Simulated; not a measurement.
**KAs6: a trial structure relaxed**

Where does this trial cell of KAs6 go when cell and atoms are let free?

Computed with an electronic-structure code (DFT PBE, scalar-relativistic, plane waves, PAW, unless a step's input says otherwise).

### 1 The system as given

It takes space group Fm-3m (No. 225, cubic). Conventional cell: a = 11.673 Å, b = 11.673 Å, c = 11.673 Å, α = 90.00°, β = 90.00°, γ = 90.00°. K (site symmetry m-3m) has 6 As at 2.58 Å as nearest neighbours. Around As (site symmetry 4mm) lie 1 K at 2.58 Å.

As a file:

```cif
data_structure
_symmetry_space_group_name_H-M 'Fm-3m'
_symmetry_Int_Tables_number 225
_cell_length_a 11.6731
_cell_length_b 11.6731
_cell_length_c 11.6731
_cell_angle_alpha 90.000
_cell_angle_beta 90.000
_cell_angle_gamma 90.000
_cell_volume 1590.57
loop_
_atom_site_label
_atom_site_type_symbol
_atom_site_symmetry_multiplicity
_atom_site_Wyckoff_symbol
_atom_site_fract_x
_atom_site_fract_y
_atom_site_fract_z
_atom_site_occupancy
K1 K 4 a 0.00000 0.00000 0.00000 1
As1 As 24 e 0.22103 0.00000 0.00000 1
```

The cell is invented: random cell by space group and Wyckoff sites (Fm-3m, No. 225). The dimensions are guesses.

### 2 The guess as it stands, on a coarse mesh

input.yaml

```yaml
crystal:
  lattice:
    - [0.0, 5.83652657, 5.83652657]
    - [5.83652657, 0.0, 5.83652657]
    - [5.83652657, 5.83652657, 0.0]
  atoms:
    - { symbol: K, position: [0.0, 0.0, 0.0] }
    - { symbol: As, position: [0.77897222, 0.22102778, 0.22102778] }
    - { symbol: As, position: [0.22102778, 0.77897222, 0.77897222] }
    - { symbol: As, position: [0.22102778, 0.77897222, 0.22102778] }
    - { symbol: As, position: [0.77897222, 0.22102778, 0.77897222] }
    - { symbol: As, position: [0.22102778, 0.22102778, 0.77897222] }
    - { symbol: As, position: [0.77897222, 0.77897222, 0.22102778] }
basis:
  ecutwfc: 420
kpoints:
  mp_grid: { grid: [4, 4, 4] }
hamiltonian:
  xc: pbe
scf:
  occupations: { method: gaussian, width: 0.1 }
  lower_state_search: "off"
output:
  forces: true
  stress: true
  eigenvalues: true
```

The run is started by

```bash
$ dft run input.yaml --threads 1 --pin off --max-ram 2048MiB --backend cpu --events-out ev --progress --plain --runs-dir out
```

The log of the run, shortened:

```text
[...]
SCF converged after 8 iterations
Free energy (F): -30657.105341 eV
[...]
E sigma→0 (E₀):  -30657.054634 eV
Entropy (-TS):   -0.101414 eV (-14.488 meV/atom)
Fermi energy:    0.386890 eV
[...]
--- Forces (eV/Å), atoms counted from 1 ---
  atom   1  K      0.00000000    -0.00000000     0.00000000
  atom   2  As     0.52722040     0.00000000    -0.00000000
  atom   3  As    -0.52722040     0.00000000     0.00000000
  atom   4  As    -0.00000000     0.52722040    -0.00000000
  atom   5  As     0.00000000    -0.52722040    -0.00000000
  atom   6  As    -0.00000000    -0.00000000     0.52722040
  atom   7  As     0.00000000     0.00000000    -0.52722040
[...]
--- Stress (GPa, compression-positive) ---
       -0.643391      -0.000000       0.000000
       -0.000000      -0.643391       0.000000
        0.000000      -0.000000      -0.643391
  P = ⅓ Tr σ = -0.6434 GPa (-6.434 kbar)
--- Band table (eV; the first three rows and the last of 8) ---
[...]
```

Run time: 11 s. Hardware: 1 thread of Intel Xeon Platinum 8259CL at 2.50GHz (Skylake/Cascade Lake), shared host; peak memory 0.69 GiB.

Read-out: pressure -0.6 GPa, largest force 0.53 eV/Å, gap on this mesh none (metal). A guess like this is first relaxed loosely on the coarse mesh.

(Part 1 of 3 ends here.)
